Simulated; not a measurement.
# N started on an In site and In started in the widest void in zincblende InAs, 65 atoms, charge 0

How does the host give way around this defect, what does it cost to form, and which levels does it put into the gap? The levels of theory are PBEsol and HSE06.

Method: density functional theory, PAW datasets, plane waves.

**1. The starting cell**

65 atoms (32 In, 1 N, 32 As); a = 12.175 Å, b = 12.175 Å, c = 12.175 Å, α = 90.00°, β = 90.00°, γ = 90.00°. All atoms were shaken off their sites by about 0.02 Å along each axis; atoms next to an added one may be pushed further to make room. Defect site 1: (0.500, 0.500, 0.500). Defect site 2: (0.500, 0.500, 0.750). Starting moments add up to 1 μB.

Plan of the steps: (2) PBEsol relaxation at the single k point (¼, ¼, ¼), on 1 × NVIDIA H100 80GB HBM3 with 4 threads of AMD EPYC 7R13; (3) HSE06 single point at the single k point (¼, ¼, ¼), on 1 × NVIDIA H100 80GB HBM3 with 4 threads of AMD EPYC 7R13.

**2. Relaxing the atoms with PBEsol**

Input file in.yaml:

```yaml
crystal:
  lattice:
    - [12.174675, 0.000000, 0.000000]
    - [0.000000, 12.174675, 0.000000]
    - [0.000000, 0.000000, 12.174675]
  atoms:
    - { symbol: In, position: [0.996840, 0.001324, 0.000482] }
    - { symbol: In, position: [0.003381, 0.999163, 0.498641] }
    - { symbol: In, position: [0.000260, 0.503034, 0.002813] }
    - { symbol: In, position: [0.001478, 0.501913, 0.498962] }
    - { symbol: In, position: [0.498886, 0.000040, 0.000631] }
    - { symbol: In, position: [0.499868, 0.996592, 0.497832] }
    - { symbol: In, position: [0.501259, 0.502891, 0.001818], spin: 0.077 }
    - { symbol: In, position: [0.248466, 0.248703, 0.002408] }
    - { symbol: In, position: [0.249319, 0.247782, 0.499703] }
    - { symbol: In, position: [0.248055, 0.750135, 0.001376] }
    - { symbol: In, position: [0.250044, 0.750363, 0.500986] }
    - { symbol: In, position: [0.751694, 0.252411, 0.998404] }
    - { symbol: In, position: [0.746331, 0.248549, 0.499649] }
    - { symbol: In, position: [0.751307, 0.747218, 0.998252] }
    - { symbol: In, position: [0.750132, 0.750698, 0.497490] }
    - { symbol: In, position: [0.249197, 0.001658, 0.249939] }
    - { symbol: In, position: [0.248437, 0.999185, 0.750406] }
    - { symbol: In, position: [0.250785, 0.500124, 0.251429] }
    - { symbol: In, position: [0.251095, 0.501602, 0.750063], spin: 0.077 }
    - { symbol: In, position: [0.750507, 0.002179, 0.252453] }
    - { symbol: In, position: [0.751753, 0.998714, 0.751609] }
    - { symbol: In, position: [0.748048, 0.502384, 0.251870] }
    - { symbol: In, position: [0.749728, 0.500405, 0.747583], spin: 0.077 }
    - { symbol: In, position: [0.999519, 0.252530, 0.249866] }
    - { symbol: In, position: [0.998755, 0.250188, 0.747930] }
    - { symbol: In, position: [0.999771, 0.747934, 0.252858] }
    - { symbol: In, position: [0.999755, 0.750153, 0.748616] }
    - { symbol: In, position: [0.500245, 0.246299, 0.250798] }
    - { symbol: In, position: [0.498897, 0.250290, 0.748165], spin: 0.077 }
    - { symbol: In, position: [0.499118, 0.751011, 0.252894] }
    - { symbol: In, position: [0.500709, 0.748579, 0.749016], spin: 0.077 }
    - { symbol: In, position: [0.500609, 0.499868, 0.750210], spin: 0.077 }
    - { symbol: N, position: [0.499880, 0.500157, 0.498794], spin: 0.077 }
    - { symbol: As, position: [0.123041, 0.129483, 0.125858] }
    - { symbol: As, position: [0.126321, 0.125526, 0.626189] }
    - { symbol: As, position: [0.124066, 0.624449, 0.124412] }
    - { symbol: As, position: [0.126504, 0.622742, 0.622998] }
    - { symbol: As, position: [0.626125, 0.125044, 0.125163] }
    - { symbol: As, position: [0.628267, 0.124162, 0.623980] }
    - { symbol: As, position: [0.624488, 0.624686, 0.126494] }
    - { symbol: As, position: [0.623917, 0.625493, 0.623324], spin: 0.077 }
    - { symbol: As, position: [0.372563, 0.373718, 0.123394] }
    - { symbol: As, position: [0.376495, 0.379688, 0.624849], spin: 0.077 }
    - { symbol: As, position: [0.376608, 0.873686, 0.126461] }
    - { symbol: As, position: [0.373742, 0.875033, 0.624876] }
    - { symbol: As, position: [0.874123, 0.375542, 0.125446] }
    - { symbol: As, position: [0.872818, 0.375096, 0.624078] }
    - { symbol: As, position: [0.874488, 0.875993, 0.125425] }
    - { symbol: As, position: [0.872342, 0.872629, 0.621818] }
    - { symbol: As, position: [0.375421, 0.126405, 0.373132] }
    - { symbol: As, position: [0.373165, 0.122484, 0.875020] }
    - { symbol: As, position: [0.376308, 0.624226, 0.375528], spin: 0.077 }
    - { symbol: As, position: [0.375152, 0.624207, 0.873744], spin: 0.077 }
    - { symbol: As, position: [0.874555, 0.125158, 0.376065] }
    - { symbol: As, position: [0.875259, 0.129145, 0.875453] }
    - { symbol: As, position: [0.876416, 0.623864, 0.374914] }
    - { symbol: As, position: [0.874510, 0.623309, 0.875181] }
    - { symbol: As, position: [0.124503, 0.375468, 0.377223] }
    - { symbol: As, position: [0.126154, 0.376313, 0.876362] }
    - { symbol: As, position: [0.125620, 0.871349, 0.375088] }
    - { symbol: As, position: [0.126921, 0.872893, 0.869924] }
    - { symbol: As, position: [0.623304, 0.376477, 0.373859], spin: 0.077 }
    - { symbol: As, position: [0.624692, 0.374300, 0.872866], spin: 0.077 }
    - { symbol: As, position: [0.622617, 0.876241, 0.371817] }
    - { symbol: As, position: [0.629135, 0.878283, 0.876437] }
  symmetry: { detect: false }
kpoints:
  mp_grid: { grid: [1, 1, 1], shift: [0.25, 0.25, 0.25] }
hamiltonian:
  xc: pbesol
magnetization:
  spin_polarized: true
scf:
  occupations: { method: fermi_dirac, width: 0.01 }
relax:
  f_tol: 0.03
  max_steps: 80
  escape_saddle: false
  adjacent_minimum: "off"
output:
  forces: true
  eigenvalues: true
  populations: true
```

On the command line:

```bash
dft run in.yaml --threads 4 --pin off --max-ram 42750MiB --runs-dir r --events-out ev --progress --plain --backend cuda --devices 0, --max-vram 37GiB
```

The runs that follow: HSE06 on the final geometry.

Q: Predict the outcome of this session. Wanted: for each run, formation energy; host gap; top filled to lowest empty; moment.

**Answer**, as computed:

```
             level           time  formation energy (eV)  host gap (eV)  top filled to lowest empty (eV)  moment (μB)
PBEsol, relaxation     89 s (GPU)                   3.26           0.00                             0.15         1.00
             HSE06  4.6 min (GPU)                   4.16           0.47                             0.51         1.00
```

| quantity | value |
| --- | --- |
| relaxation | 20 recorded steps, 5.25 eV gained |
| largest shift | 2.16 Å (In32) |
| largest local moment | +0.13 μB on N |

**What this shows.** The relaxation lowers the energy by 5.25 eV; the largest shift is 2.16 Å (In32). A shift this large means that the defect left the place where it started, so the values belong to the end structure, not to the one named. The formation energy goes from 3.26 eV (PBEsol) to 4.16 eV (HSE06). The reservoirs are the elements' reference phases; where the defect changes the composition, the value depends on that choice. HSE06 shows no level inside the gap that the count of atoms sharing it marks as tightly localised. Spin–orbit coupling is left out, which matters for the band edges of the heavier elements here. The host's edges were read at Γ, so band-like levels at this k point need not coincide with them. One k point and a cell of this size can leave errors of several tenths of an eV.
